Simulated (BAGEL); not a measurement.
# PBE0/6-31G(d) (density fitting with cc-pvqz-jkfit, spherical functions) run of B3H3O3 (SMILES B1OBOBO1)

Aim: the energy change on altering one bond length of B3H3O3 at PBE0/6-31G* (density fitting with cc-pvqz-jkfit, spherical functions), from 2 runs. 

The calculation is run with BAGEL 1.2.2.

3 further runs of the same task are left out: 3 that didn't finish.

## (1) The structure to begin with

B3H3O3: 9 atoms, total charge 0, spin state singlet. SMILES: `B1OBOBO1`. The shape is that of a PBE0-D4/def2-TZVP optimisation. This is one conformer, not always the lowest.

Bond lengths: B1–O2 1.372 Å, O2–B3 1.372 Å, B3–O4 1.372 Å, O4–B5 1.372 Å, B1–O6 1.372 Å, B5–O6 1.372 Å, B1–H7 1.190 Å, B3–H8 1.190 Å, B5–H9 1.190 Å. Some angles: B1–O2–B3 120.3°, O2–B1–O6 119.7°, O2–B3–O4 119.7°, B3–O4–B5 120.3°, O4–B5–O6 119.7°, B1–O6–B5 120.3°, O2–B1–H7 120.2°, O6–B1–H7 120.2°, O2–B3–H8 120.2°, O4–B3–H8 120.2°.

## (2) A single-point energy at PBE0/6-31G(d) (density fitting with cc-pvqz-jkfit, spherical functions)

dft.json

```json
{ "bagel" : [

{
  "title" : "molecule",
  "basis" : "6-31gs.json",
  "df_basis" : "cc-pvqz-jkfit",
  "angstrom" : true,
  "geometry" : [
    { "atom" : "B", "xyz" : [    1.301600,    0.115800,   -0.424700 ] },
    { "atom" : "O", "xyz" : [    0.612800,   -1.053500,   -0.624800 ] },
    { "atom" : "B", "xyz" : [   -0.686900,   -1.172700,   -0.202300 ] },
    { "atom" : "O", "xyz" : [   -1.297400,   -0.115400,    0.423200 ] },
    { "atom" : "B", "xyz" : [   -0.614800,    1.056900,    0.626900 ] },
    { "atom" : "O", "xyz" : [    0.684600,    1.168900,    0.201600 ] },
    { "atom" : "H", "xyz" : [    2.429300,    0.216200,   -0.792600 ] },
    { "atom" : "H", "xyz" : [   -1.281900,   -2.188700,   -0.377500 ] },
    { "atom" : "H", "xyz" : [   -1.147300,    1.972500,    1.170100 ] }
  ]
},
{ "title" : "ks", "xc_func" : "pbe0" },
{ "title" : "print", "file" : "orbitals.molden", "orbitals" : true }

]}
```

The basis set 6-31G* is read from a file made from the Basis Set Exchange's data (not shown).

On the command line:

```console
BAGEL_NUM_THREADS=1 BAGEL dft.json > dft.out
```

The log of the run:

```text
* using 1 threads per process

  ===============================================================
  ===============================================================

  *** Geometry ***

  { "atom" : "B", "xyz" : [      2.459668,      0.218830,     -0.802567 ] },
  { "atom" : "O", "xyz" : [      1.158024,     -1.990826,     -1.180701 ] },
  { "atom" : "B", "xyz" : [     -1.298053,     -2.216082,     -0.382292 ] },
  { "atom" : "O", "xyz" : [     -2.451731,     -0.218074,      0.799732 ] },
  { "atom" : "B", "xyz" : [     -1.161804,      1.997252,      1.184669 ] },
  { "atom" : "O", "xyz" : [      1.293707,      2.208901,      0.380969 ] },
  { "atom" : "H", "xyz" : [      4.590712,      0.408559,     -1.497797 ] },
  { "atom" : "H", "xyz" : [     -2.422440,     -4.136044,     -0.713372 ] },
  { "atom" : "H", "xyz" : [     -2.168083,      3.727485,      2.211169 ] },

  Number of auxiliary basis functions:      789

  Since a DF basis is specified, we compute 2- and 3-index integrals:
    o Being stored without compression. Storage requirement is 0.051 GB

  Number of basis functions:       90
  Number of electrons      :       42

    * METHOD: MOLECULE                             1.00

  *** Kohn-Sham DFT ***

    * Removing 19270 points whose weight is below 1.00e-10
    * Grid points: 114884

  === Nuclear Repulsion ===
   201.5010933375

       - DIIS with orbital gradients will be used.

  === KS iteration (pbe0 / 6-31gs.json) ===
      0       -272.06255735          0.12289157           0.63
      1       -249.10913602          0.15116768           0.59
      2       -276.69532522          0.13007893           0.60
      3       -301.13255801          0.03345097           0.59
      4       -301.76455393          0.01979206           0.59
      5       -301.85344086          0.01431350           0.59
      6       -301.87911783          0.01247840           0.60
      7       -301.95538697          0.00101333           0.60
      8       -301.95592392          0.00008057           0.61
      9       -301.95592829          0.00004333           0.59
     10       -301.95592871          0.00003135           0.60
     11       -301.95592915          0.00000118           0.61
     12       -301.95592915          0.00000075           0.61
     13       -301.95592915          0.00000016           0.60
     14       -301.95592915          0.00000003           0.59
     15       -301.95592915          0.00000001           0.59
    * SCF iteration converged.

    * Permanent dipole moment:
           (    0.000231,     0.000142,     0.000117) a.u.

    * METHOD: KS                                  10.61

    * METHOD: PRINT                                0.02

  ===============================================================
```

It took 12 s on 1 thread of Intel Xeon Platinum 8259CL at 2.50GHz (Skylake/Cascade Lake), shared host; peak memory 0.5 GiB.

## (3) The distorted shape, same level

input.json

```json
{ "bagel": [

{
  "title": "molecule",
  "basis": "6-31gs.json",
  "df_basis": "cc-pvqz-jkfit",
  "angstrom": "true",
  "geometry": [
    { "atom": "B", "xyz": [       1.567835,      -0.341975,      -0.696285 ] },
    { "atom": "O", "xyz": [       0.879035,      -1.511275,      -0.896385 ] },
    { "atom": "B", "xyz": [      -0.420665,      -1.630475,      -0.473885 ] },
    { "atom": "O", "xyz": [      -1.031165,      -0.573175,       0.151615 ] },
    { "atom": "B", "xyz": [      -0.348565,       0.599125,       0.355315 ] },
    { "atom": "O", "xyz": [       0.950835,       0.711125,      -0.069985 ] },
    { "atom": "H", "xyz": [       2.695535,      -0.241575,      -1.064185 ] },
    { "atom": "H", "xyz": [      -1.015665,      -2.646475,      -0.649085 ] },
    { "atom": "H", "xyz": [      -1.147300,       1.972500,       1.170100 ] }
  ]
},

{ "title": "ks", "xc_func": "pbe0", "charge": 0 },

{ "title": "print", "file": "orbitals.molden", "orbitals": "true" }

]}
```

The basis set 6-31G* is read from a file made from the Basis Set Exchange's data (not shown).

On the command line:

```console
BAGEL_NUM_THREADS=1 BAGEL input.json > input.out
```

The log of the run:

```text
* using 1 threads per process

  ===============================================================
  ===============================================================

  *** Geometry ***

  { "atom" : "B", "xyz" : [      2.962779,     -0.646239,     -1.315788 ] },
  { "atom" : "O", "xyz" : [      1.661135,     -2.855896,     -1.693922 ] },
  { "atom" : "B", "xyz" : [     -0.794942,     -3.081151,     -0.895513 ] },
  { "atom" : "O", "xyz" : [     -1.948619,     -1.083144,      0.286511 ] },
  { "atom" : "B", "xyz" : [     -0.658692,      1.132182,      0.671448 ] },
  { "atom" : "O", "xyz" : [      1.796818,      1.343831,     -0.132252 ] },
  { "atom" : "H", "xyz" : [      5.093823,     -0.456511,     -2.011018 ] },
  { "atom" : "H", "xyz" : [     -1.919329,     -5.001113,     -1.226593 ] },
  { "atom" : "H", "xyz" : [     -2.168083,      3.727485,      2.211169 ] },

  Number of auxiliary basis functions:      789

  Since a DF basis is specified, we compute 2- and 3-index integrals:
    o Being stored without compression. Storage requirement is 0.051 GB

  Number of basis functions:       90
  Number of electrons      :       42

    * METHOD: MOLECULE                             1.01

  *** Kohn-Sham DFT ***

    * Removing 18726 points whose weight is below 1.00e-10
    * Grid points: 115428

  === Nuclear Repulsion ===
   199.6552253824

       - DIIS with orbital gradients will be used.

  === KS iteration (pbe0 / 6-31gs.json) ===
      0       -272.18744231          0.12253121           0.68
      1       -246.39806005          0.15312220           0.62
      2       -276.81465825          0.12957141           0.59
      3       -300.83372819          0.03189578           0.61
      4       -301.71728074          0.01867487           0.61
      5       -301.76565790          0.01458985           0.61
      6       -301.82267580          0.01090241           0.67
      7       -301.86901453          0.00576183           0.58
      8       -301.88307339          0.00202683           0.63
      9       -301.88485061          0.00044020           0.60
     10       -301.88493013          0.00005648           0.61
     11       -301.88493165          0.00004019           0.61
     12       -301.88493283          0.00000529           0.61
     13       -301.88493284          0.00000332           0.59
     14       -301.88493284          0.00000093           0.59
     15       -301.88493284          0.00000033           0.60
     16       -301.88493284          0.00000004           0.59
     17       -301.88493284          0.00000001           0.58
     18       -301.88493284          0.00000001           0.58
    * SCF iteration converged.

    * Permanent dipole moment:
           (   -0.171033,     0.294586,     0.174790) a.u.

    * METHOD: KS                                  12.58

    * METHOD: PRINT                                0.02

  ===============================================================
```

Run time: 14 s. Hardware: 1 thread of Intel Xeon Platinum 8259CL at 2.50GHz (Skylake/Cascade Lake), shared host; peak memory 0.5 GiB.

## (4) What came out

Level: PBE0/6-31G* (density fitting with cc-pvqz-jkfit, spherical functions).

| quantity | value |
| --- | --- |
| first shape: total energy | -301.95593 Eh |
| first shape: dipole moment | 0.00 D |
| first shape: HOMO energy | -9.49 eV |
| first shape: LUMO energy | -0.27 eV |
| first shape: HOMO–LUMO gap | 9.22 eV |
| distorted shape: total energy | -301.88493 Eh |
| distorted shape: dipole moment | 0.97 D |
| distorted shape: HOMO energy | -8.37 eV |
| distorted shape: LUMO energy | -0.50 eV |
| distorted shape: HOMO–LUMO gap | 7.87 eV |
| energy change with the B5–H9 bond stretched from 1.190 to 1.786 Å | 1.932 eV |

In words: With the B5–H9 bond stretched from 1.190 to 1.786 Å the energy rises by 1.93 eV (186 kJ/mol). The first shape isn't relaxed at this level, so the change isn't measured from a minimum.
